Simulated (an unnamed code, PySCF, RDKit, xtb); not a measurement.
**Which structure has the formula AlCBrO−?**

Only the formula AlCBrO− is given (charge -1, odd number of electrons). Aim: find the structure of lowest free energy at 298.15 K, then its properties.

Plan: many cheap relaxations first (GFN2-xTB), then density-functional screening, relaxation at PBE0-D3(BJ)/def2-SVPD, vibrations and a final energy. The numbers are computed, not measured.

7 further runs of the same task are left out: 7 set aside as unsound or not needed.

### Step 1. Candidates

A program enumerates the bonding patterns with one Lewis structure each (two rings at most, one unusual centre or charged pair), with their diastereomers. O–O, O–halogen and N–halogen bonds and N–N–N chains are not drawn. That gives 4 candidates.

```tsv
label	SMILES	spin
c083	O=[C-][Al][Br]	doublet
c143	[O-][Al][C]Br	doublet
c423	Br[C-]1[O][Al]1	doublet
c505	[O-][C]([Al])Br	doublet
```

Candidates are built by distance geometry, with a force field where one applies, in up to four conformers (letters a to d). 16 starts with atoms placed at random are added, to find patterns that the rules miss.

### Step 2. Cheap relaxation of all starts

All 26 starts are relaxed the same way. One of them, c137 (atoms placed at random), in full:

The input, start.xyz:

```xyz
4
c137
C     -0.898680    -0.312090    -0.381710
Al     0.265680    -1.623300    -0.708720
Br    -0.769680     1.459520    -0.552650
O     -0.450020    -0.310940    -1.536530
```

Command:

```
xtb start.xyz --gfn 2 --opt --chrg -1 --uhf 1
```

What it wrote, shortened:

```text
* xtb version 6.7.1
[...]
          :  # basis functions                  28          :
[...]
          :  # electrons                        21          :
[...]
          :  Hamiltonian                  GFN2-xTB          :
[...]
          :  net charge                         -1          :
          :  unpaired electrons                  1          :
[...]
   *** convergence criteria satisfied after 19 iterations ***
[...]
   *** GEOMETRY OPTIMIZATION CONVERGED AFTER 42 ITERATIONS ***
[...]
   *** convergence criteria satisfied after 3 iterations ***
[...]
         ::                     SUMMARY                     ::
         :::::::::::::::::::::::::::::::::::::::::::::::::::::
         :: total energy             -11.516775524760 Eh    ::
         :: gradient norm              0.000353250613 Eh/a0 ::
         :: HOMO-LUMO gap              0.767507325086 eV    ::
         ::.................................................::
         :: SCC energy               -11.563284074369 Eh    ::
         :: -> isotropic ES            0.139493110090 Eh    ::
         :: -> anisotropic ES         -0.002832651831 Eh    ::
         :: -> anisotropic XC         -0.009541683429 Eh    ::
         :: -> dispersion             -0.002442106540 Eh    ::
         :: repulsion energy           0.046508549610 Eh    ::
         :: add. restraining           0.000000000000 Eh    ::
         :: total charge              -1.000000000000 e     ::
         :::::::::::::::::::::::::::::::::::::::::::::::::::::
[...]
        11        1.0000           -0.0737137              -2.0059 (HOMO)
        12        0.0000           -0.0455084              -1.2383 (LUMO)
[...]
     #   Z          covCN         q      C6AA      α(0)
     1   6          1.697    -0.105    34.372     9.496
     2  13          1.633     0.085   204.254    35.030
     3  35          0.770    -0.529   199.754    22.786
     4   8          0.876    -0.451    22.716     6.391
[...]
     #   Z sym  total        # sym  WBO       # sym  WBO       # sym  WBO
 ---------------------------------------------------------------------------
     1   6      3.207 --     4      1.875     2      1.300
     2  13      2.435 --     1      1.300     3      0.868     4      0.268
     3  35      0.916 --     2      0.868
     4   8      2.159 --     1      1.875     2      0.268
 ---------------------------------------------------------------------------
[...]
molecular dipole:
                 x           y           z       tot (Debye)
 q only:        0.461      -0.210       1.188
   full:        0.254      -0.930       0.645       2.947
molecular quadrupole (traceless):
[...]
          | TOTAL ENERGY              -11.516775524760 Eh   |
          | GRADIENT NORM               0.000353250613 Eh/α |
          | HOMO-LUMO GAP               0.767507325086 eV   |
           -------------------------------------------------
[...]
```

### Step 3. Distinct minima at GFN2-xTB

26 of the 26 relaxations converged; 19 ended on a minimum already found. 7 distinct structures remain:

```tsv
label	start	SMILES after	spin	energy (kcal/mol)	note
c423a	drawn and random	O=[C-][Al][Br]	doublet	0.0	bonds changed
c083c	drawn and random	O=[C-][Al][Br]	doublet	0.8	
c137	random	O=[C-][Al][Br]	doublet	0.8	
c600	random and drawn	[O][Al][C][Br] ‡	doublet	9.1	
c225	random	[C][O][Al][Br] ‡	doublet	9.9	
c519	random	[C][O][Al][Br] ‡	doublet	10.4	
c409	random	[Br][Al]1[C][O]1 ‡	doublet	11.2
```

‡ marks the bonded skeleton alone, with all bonds drawn single: no Lewis structure was assigned that passes a check against the bond lengths.

GFN2-xTB has no spin polarisation, so it can't rank spin states and is rough for open shells.

### Step 4. Second filter: single points

A choice of the minima (the low ones first, few conformers of a pattern, up to a cap) and the lowest that fell apart get a single point at r2SCAN-D4/def2-SVPD on the tight-binding geometry, and one at HF/STO-3G for comparison. The first, c423a:

The input, input.yaml:

```yaml
crystal:
  periodic: [false, false, false]
  atoms:
    - {symbol: C, position_ang: [0.036095, -2.148364, 2.532888]}
    - {symbol: Al, position_ang: [-0.895234, -0.774853, 3.514156]}
    - {symbol: Br, position_ang: [-3.233675, -1.217915, 3.043149]}
    - {symbol: O, position_ang: [1.239975, -2.359952, 2.443109]}
basis:
  gaussian:
    orbitals: def2-SVPD
hamiltonian:
  xc: r2scan
  dispersion: d4
total_charge: -1
magnetization:
  spin_polarized: true
  initial_magnetization: 1
scf:
  lower_state_search: off
```

Command:

```
dft run input.yaml --threads 2 --pin off --max-ram 4350MiB --events-out events.jsonl --progress --plain --runs-dir runs
```

What it wrote, shortened:

```text
Warning: RAYON_NUM_THREADS=2 ignored (pool sized by the plan → 2); use --threads N
Functional definition: r2SCAN
  name "r2SCAN"
[...]
1022 factors; their error is unknown
[...]
mean field -79713.70940849 eV, -2929.4247888693 hartree, gradient 1.4e-6 eV, S^2 0.773039; 0 other end points of the search recorded, 0 dependent functions left out
reference -79713.70943737 eV, -2929.4247899305 hartree; 32, 31 occupied and 76, 77 virtual orbitals, 1022 factors
Total energy: -79713.73411858 eV, -2929.4256969483 hartree
Checks for a lower state left out: stability, starts, cluster_reference, orbital_swaps, neighbouring_geometries, increment
```

Run time: 4.8 s. Hardware: 2 threads of Arm Neoverse V2, shared host.

Relative energies in kcal/mol, each column from its lowest structure that stays in one piece:

```tsv
label	SMILES	spin	GFN2-xTB	HF/STO-3G	r2SCAN-D4/def2-SVPD
c423a	O=[C-][Al][Br]	doublet	0.0	5.4	0.0
c519	[C][O][Al][Br] ‡	doublet	10.4	0.0	19.7
c083c	O=[C-][Al][Br]	doublet	0.8	49.5	22.0
c409	[Br][Al]1[C][O]1 ‡	doublet	11.2	15.9	24.3
c225	[C][O][Al][Br] ‡	doublet	9.9	53.5	46.1
c600	[O][Al][C][Br] ‡	doublet	9.1	96.2	68.2
```

‡ marks the bonded skeleton alone, with all bonds drawn single: no Lewis structure was assigned that passes a check against the bond lengths.

Measured from c423a, GFN2-xTB misplaces c600 by 59 kcal/mol against r2SCAN-D4/def2-SVPD, so minima dropped on its energies alone could hide the lowest isomer.

### Step 5. Relaxing the best candidates

3 candidates are relaxed at PBE0-D3(BJ)/def2-SVPD (chosen among the lowest in one piece). The first, c423a:

Edit input.yaml of step 4 so:

```diff
@@ -10,5 +10,2 @@
     orbitals: def2-SVPD
-hamiltonian:
-  xc: r2scan
-  dispersion: d4
 total_charge: -1
@@ -17,3 +14,6 @@
   initial_magnetization: 1
-scf:
-  lower_state_search: off
+hamiltonian:
+  xc: pbe0
+  dispersion: d3bj
+relax:
+  f_tol: 0.003
```

Command:

```
dft run input.yaml --threads 2 --pin off --max-ram 4350MiB --events-out events.jsonl --progress --plain --runs-dir runs
```

What it wrote, shortened:

```text
Warning: RAYON_NUM_THREADS=2 ignored (pool sized by the plan → 2); use --threads N
[...]
Functional definition: PBE0
  name "PBE0"
[...]
1100 factors; integrals over basis functions are off by at most 2.1e-4 eV
[...]
mean field -79701.49866288 eV, -2928.9760522449 hartree, gradient 1.6e-6 eV, S^2 0.767593; 4 other end points of the search recorded, 0 dependent functions left out
[...]
reference -79701.49869464 eV, -2928.9760534119 hartree; 32, 31 occupied and 76, 77 virtual orbitals, 1100 factors
relax step   1: F+E_penalty+E_count = -79701.58722493 eV  Δ(F+E_penalty+E_count) = +0.000e0 eV  max|allowed force component| = 4.200e0 eV/Å  Δτ_max = 0.0000 Å  (118 SCF iters, accepted)
[...]
relax step   3: F+E_penalty+E_count = -79701.98120453 eV  Δ(F+E_penalty+E_count) = -1.375e-1 eV  max|allowed force component| = 3.730e-1 eV/Å  Δτ_max = 0.1481 Å  (49 SCF iters, accepted)
[...]
relax step  10: F+E_penalty+E_count = -79702.03478465 eV  Δ(F+E_penalty+E_count) = -1.428e-6 eV  max|allowed force component| = 5.106e-4 eV/Å  Δτ_max = 0.0005 Å  (31 SCF iters, accepted)
1100 factors; integrals over basis functions are off by at most 1.4e-4 eV
[...]
mean field -79701.94369856 eV, -2928.9924070042 hartree, gradient 3.2e-5 eV, S^2 0.757111; 3 other end points of the search recorded, 0 dependent functions left out
[...]
reference -79701.94373008 eV, -2928.9924081626 hartree; 32, 31 occupied and 76, 77 virtual orbitals, 1100 factors
Total energy: -79702.03481617 eV, -2928.9957555146 hartree
Atom 0 at     0.139081    -1.922985     2.708585 Å, force    -0.000040    -0.000205    -0.000155 eV/Å
Atom 1 at    -0.898878    -0.510700     3.713360 Å, force     0.000511     0.000299     0.000255 eV/Å
Atom 2 at    -3.055957    -1.455270     2.874493 Å, force    -0.000383    -0.000249    -0.000210 eV/Å
Atom 3 at     0.962916    -2.612129     2.236864 Å, force    -0.000088     0.000155     0.000110 eV/Å
Dipole moment:    -0.417636    -0.315798    -0.262696 e Å
```

Run time: 49 s. Hardware: 2 threads of Arm Neoverse V2, shared host.

Energy change by step (eV): 0.0000, -0.2564, -0.3940, -0.4018, -0.4397, -0.4452, -0.4472, -0.4475, -0.4476, -0.4476.

After the run. Bond lengths: C1–Al2 2.020 Å, Al2–Br3 2.500 Å, C1–O4 1.173 Å. Angles: C1–Al2–Br3 90.7°, Al2–C1–O4 166.3°.

### Step 6. The relaxed candidates

```tsv
label	spin	r2SCAN-D4/def2-SVPD (kcal/mol)	PBE0-D3(BJ)/def2-SVPD, relaxed (kcal/mol)	time	note
c423a	doublet	0.0	0.0	49 s	
c083c	doublet	22.0	0.0	72 s	same minimum as c423a
c519	doublet	19.7	22.7	51 s
```

c423a: Bond lengths: C1–Al2 2.020 Å, Al2–Br3 2.500 Å, C1–O4 1.173 Å. Angles: C1–Al2–Br3 90.7°, Al2–C1–O4 166.3°.

c083c: Bond lengths: C1–Al2 2.021 Å, Al2–Br3 2.500 Å, C1–O4 1.173 Å. Angles: C1–Al2–Br3 90.7°, Al2–C1–O4 166.3°.

c519: Bond lengths: Al2–Br3 2.493 Å, C1–O4 1.211 Å, Al2–O4 1.932 Å. Angles: Br3–Al2–O4 92.7°, C1–O4–Al2 173.0°.

### Step 7. Vibrations and thermal terms

The lowest few in one piece go on as finalists. Harmonic vibrations at PBE0-D3(BJ)/def2-SVPD test each finalist and give the zero-point energy and the thermal terms. The first, c423a:

The input, input.yaml:

```yaml
crystal:
  periodic: [false, false, false]
  atoms:
    - {symbol: C, position_ang: [0.139081, -1.922985, 2.708585]}
    - {symbol: Al, position_ang: [-0.898878, -0.510700, 3.713360]}
    - {symbol: Br, position_ang: [-3.055957, -1.455270, 2.874493]}
    - {symbol: O, position_ang: [0.962916, -2.612129, 2.236864]}
basis:
  gaussian:
    orbitals: def2-SVPD
total_charge: -1
magnetization:
  spin_polarized: true
  initial_magnetization: 1
hamiltonian:
  xc: pbe0
  dispersion: d3bj
scf:
  lower_state_search: "off"
phonons: {}
```

Command:

```
dft run input.yaml --threads 2 --pin off --max-ram 4350MiB --events-out events.jsonl --progress --plain --runs-dir runs
```

What it wrote, shortened:

```text
Warning: RAYON_NUM_THREADS=2 ignored (pool sized by the plan → 2); use --threads N
[... 2 set-up lines as earlier in the session ...]
[...]
1098 factors; integrals over basis functions are off by at most 3.6e-4 eV
[...]
mean field -79701.94369800 eV, -2928.9924069839 hartree, gradient 3.7e-6 eV, S^2 0.757111; 0 other end points of the search recorded, 0 dependent functions left out
[...]
reference -79701.94372950 eV, -2928.9924081415 hartree; 32, 31 occupied and 76, 77 virtual orbitals, 1098 factors
[...]
1098 factors; integrals over basis functions are off by at most 3.6e-4 eV
[...]
mean field -79701.94352935 eV, -2928.9924007861 hartree, gradient 3.3e-6 eV, S^2 0.757107; 0 other end points of the search recorded, 0 dependent functions left out
[...]
reference -79701.94356084 eV, -2928.9924019434 hartree; 32, 31 occupied and 76, 77 virtual orbitals, 1098 factors
[...]
1098 factors; integrals over basis functions are off by at most 3.6e-4 eV
[...]
mean field -79701.94361275 eV, -2928.9924038508 hartree, gradient 2.2e-6 eV, S^2 0.757107; 0 other end points of the search recorded, 0 dependent functions left out
[...]
reference -79701.94364425 eV, -2928.9924050086 hartree; 32, 31 occupied and 76, 77 virtual orbitals, 1098 factors
Total energy: -79702.03481559 eV, -2928.9957554935 hartree
Atom 0 at     0.139081    -1.922985     2.708585 Å, force     0.000016    -0.000240    -0.000180 eV/Å
Atom 1 at    -0.898878    -0.510700     3.713360 Å, force     0.000493     0.000309     0.000262 eV/Å
Atom 2 at    -3.055957    -1.455270     2.874493 Å, force    -0.000366    -0.000249    -0.000209 eV/Å
Atom 3 at     0.962916    -2.612129     2.236864 Å, force    -0.000143     0.000181     0.000128 eV/Å
Dipole moment:    -0.417636    -0.315799    -0.262697 e Å
Vibrations: 64.60 212.97 251.41 346.78 457.06 1927.27 cm⁻¹, zero-point energy 0.202101 eV
Checks for a lower state left out: stability, starts, cluster_reference, orbital_swaps, neighbouring_geometries, increment
```

Wall time 41 s (2 threads of Arm Neoverse V2, shared host).

### Step 8. Thermal terms of the finalists

At 298.15 K and 1 atm, ideal gas, rigid rotor and harmonic oscillator:

```tsv
label	SMILES	spin	point group	lowest mode (cm⁻¹)	zero-point (kcal/mol)	G − E (kcal/mol)
c423a	O=[C-][Al][Br]	doublet	Cs	65	4.7	-15.1
c519	[C][O][Al][Br] ‡	doublet	Cs	92	3.8	-16.0
```

‡ marks the bonded skeleton alone, with all bonds drawn single: no Lewis structure was assigned that passes a check against the bond lengths.

### Step 9. The final energy

Single points at CCSD(T)/def2-SVPD + MP2/def2-TZVPPD - MP2/def2-SVPD on the refined geometries decide the order.

c423a, CCSD(T)/def2-SVPD:

The input, input.yaml:

```yaml
crystal:
  periodic: [false, false, false]
  atoms:
    - symbol: C
      position_ang: [0.139081, -1.922985, 2.708585]
    - symbol: Al
      position_ang: [-0.898878, -0.510700, 3.713360]
    - symbol: Br
      position_ang: [-3.055957, -1.455270, 2.874493]
    - symbol: O
      position_ang: [0.962916, -2.612129, 2.236864]
basis:
  gaussian:
    orbitals: def2-SVPD
total_charge: -1
magnetization:
  spin_polarized: true
  initial_magnetization: 1
correlation:
  method: ccsd_t
  frozen_orbitals: {Al: 5, C: 1, O: 1, Br: 9}
scf:
  omitted_lower_state_checks: [cluster_reference]
```

Command:

```
dft run input.yaml --threads 2 --pin off --max-ram 4350MiB --events-out events.jsonl --progress --plain --runs-dir runs
```

What it wrote, shortened:

```text
Warning: RAYON_NUM_THREADS=2 ignored (pool sized by the plan → 2); use --threads N
Functional definition: HF
  name "HF"
[...]
1030 factors; integrals over basis functions are off by at most 8.5e-4 eV
[...]
mean field -79638.54836945 eV, -2926.6626716306 hartree, gradient 3.2e-6 eV, S^2 0.773721; 8 other end points of the search recorded, 0 dependent functions left out
16 core orbitals not correlated: weight in the atoms' cores, before any rotation towards them, 1.000 or more for the frozen orbitals, at most 0.000 for the correlated occupied ones
reference -79638.54836945 eV, -2926.6626716306 hartree; 16, 15 occupied and 76, 77 virtual orbitals, 1030 factors
second order -16.30335752 eV of doubles, -0.00000000 eV of singles
cycle   1  -16.16006852 eV  change    1.4e-1 eV  update   1.3e-1
[...]
cycle  13  -16.79908102 eV  change    9.2e-6 eV  update   2.0e-5
perturbative correction -0.63637792 eV, -0.0233864573 hartree
Total energy: -79655.98382840 eV, -2927.3034129287 hartree
Checks for a lower state left out: cluster_reference
```

It took 20 s on 2 threads of Arm Neoverse V2, shared host; peak memory 0.72 GiB.

### Step 10. c423a at MP2/def2-TZVPPD

The input, input.yaml:

```yaml
crystal:
  periodic: [false, false, false]
  atoms:
    - {symbol: C, position_ang: [0.139081, -1.922985, 2.708585]}
    - {symbol: Al, position_ang: [-0.898878, -0.510700, 3.713360]}
    - {symbol: Br, position_ang: [-3.055957, -1.455270, 2.874493]}
    - {symbol: O, position_ang: [0.962916, -2.612129, 2.236864]}
basis:
  gaussian: {orbitals: def2-TZVPPD.json}
total_charge: -1
magnetization: {spin_polarized: true, initial_magnetization: 1}
correlation: {method: mp2, frozen_orbitals: {Al: 5, C: 1, O: 1, Br: 9}}
```

The basis set def2-TZVPPD is read from a file made from the Basis Set Exchange's data (not shown).

Command:

```
dft run input.yaml --threads 2 --pin off --max-ram 4350MiB --events-out events.jsonl --progress --plain --runs-dir runs
```

What it wrote, shortened:

```text
Warning: RAYON_NUM_THREADS=2 ignored (pool sized by the plan → 2); use --threads N
[... 2 set-up lines as earlier in the session ...]
[...]
1125 factors; integrals over basis functions are off by at most 2.3e-3 eV
[...]
mean field -79652.87898829 eV, -2927.1893121590 hartree, gradient 2.6e-6 eV, S^2 0.774179; 9 other end points of the search recorded, 0 dependent functions left out
16 core orbitals not correlated: weight in the atoms' cores, before any rotation towards them, 1.000 or more for the frozen orbitals, at most 0.000 for the correlated occupied ones
reference -79652.87898829 eV, -2927.1893121590 hartree; 16, 15 occupied and 150, 151 virtual orbitals, 1125 factors
second order -19.29803931 eV of doubles, -0.00000000 eV of singles
Total energy: -79672.17702759 eV, -2927.8985020229 hartree
```

It took 27 s on 2 threads of Arm Neoverse V2, shared host; peak memory 0.58 GiB.

### Step 11. c519 at CCSD(T)/def2-SVPD

The input, input.yaml:

```yaml
crystal:
  periodic: [false, false, false]
  atoms:
    - {symbol: C, position_ang: [-0.781147, 0.341682, 1.750467]}
    - {symbol: Al, position_ang: [0.149788, -0.990046, -0.932869]}
    - {symbol: Br, position_ang: [2.026824, 0.597483, -1.344143]}
    - {symbol: O, position_ang: [-0.356495, -0.109067, 0.709816]}
basis:
  gaussian: {orbitals: def2-SVPD}
total_charge: -1
magnetization: {spin_polarized: true, initial_magnetization: 1}
correlation: {method: ccsd_t, frozen_orbitals: {Al: 5, C: 1, O: 1, Br: 9}}
scf: {omitted_lower_state_checks: [cluster_reference]}
```

Command:

```
dft run input.yaml --threads 2 --pin off --max-ram 4350MiB --events-out events.jsonl --progress --plain --runs-dir runs
```

What it wrote, shortened:

```text
Warning: RAYON_NUM_THREADS=2 ignored (pool sized by the plan → 2); use --threads N
[... 2 set-up lines as earlier in the session ...]
[...]
1030 factors; integrals over basis functions are off by at most 1.1e-3 eV
[...]
mean field -79637.99128345 eV, -2926.6421990974 hartree, gradient 2.7e-6 eV, S^2 0.850383; 10 other end points of the search recorded, 0 dependent functions left out
16 core orbitals not correlated: weight in the atoms' cores, before any rotation towards them, 1.000 or more for the frozen orbitals, at most 0.000 for the correlated occupied ones
reference -79637.99128345 eV, -2926.6421990974 hartree; 16, 15 occupied and 76, 77 virtual orbitals, 1030 factors
second order -15.75271768 eV of doubles, -0.00000000 eV of singles
cycle   1  -15.78641364 eV  change   -3.4e-2 eV  update   1.3e-1
[...]
cycle  20  -16.50352225 eV  change   -3.1e-5 eV  update   2.7e-5
perturbative correction -0.57858642 eV, -0.0212626589 hartree
Total energy: -79655.07339213 eV, -2927.2699550127 hartree
Checks for a lower state left out: cluster_reference
```

Run time: 53 s. Hardware: 2 threads of Arm Neoverse V2, shared host; peak memory 0.96 GiB.

### Step 12. Putting it together

Energies in kcal/mol from c423a; G adds the thermal terms to the CCSD(T)/def2-SVPD + MP2/def2-TZVPPD - MP2/def2-SVPD energy. The columns left of the relaxed level are at the tight-binding geometries.

```tsv
label	SMILES	spin	GFN2-xTB	HF/STO-3G	r2SCAN-D4/def2-SVPD	PBE0-D3(BJ)/def2-SVPD	HF/def2-SVPD	MP2/def2-SVPD	CCSD(T)/def2-SVPD + MP2/def2-TZVPPD - MP2/def2-SVPD	G	share at equilibrium	T1
c423a	O=[C-][Al][Br]	doublet	0.0	0.0	0.0	0.0	0.0	0.0	0.0	0.0	100.0 %	0.022
c519	[C][O][Al][Br] ‡	doublet	10.4	-5.4	19.7	22.7	12.8	25.5	21.8	20.9	< 0.1 %	0.034
```

‡ marks the bonded skeleton alone, with all bonds drawn single: no Lewis structure was assigned that passes a check against the bond lengths.

Lowest found: c423a, `O=[C-][Al][Br]`, a doublet of point group Cs. Bond lengths: C1–Al2 2.020 Å, Al2–Br3 2.500 Å, C1–O4 1.173 Å. Angles: C1–Al2–Br3 90.7°, Al2–C1–O4 166.3°.

```xyz
4

C     0.1391   -1.9230    2.7086
Al   -0.8989   -0.5107    3.7134
Br   -3.0560   -1.4553    2.8745
O     0.9629   -2.6121    2.2369
```

(Part 1 of 2 ends here.)
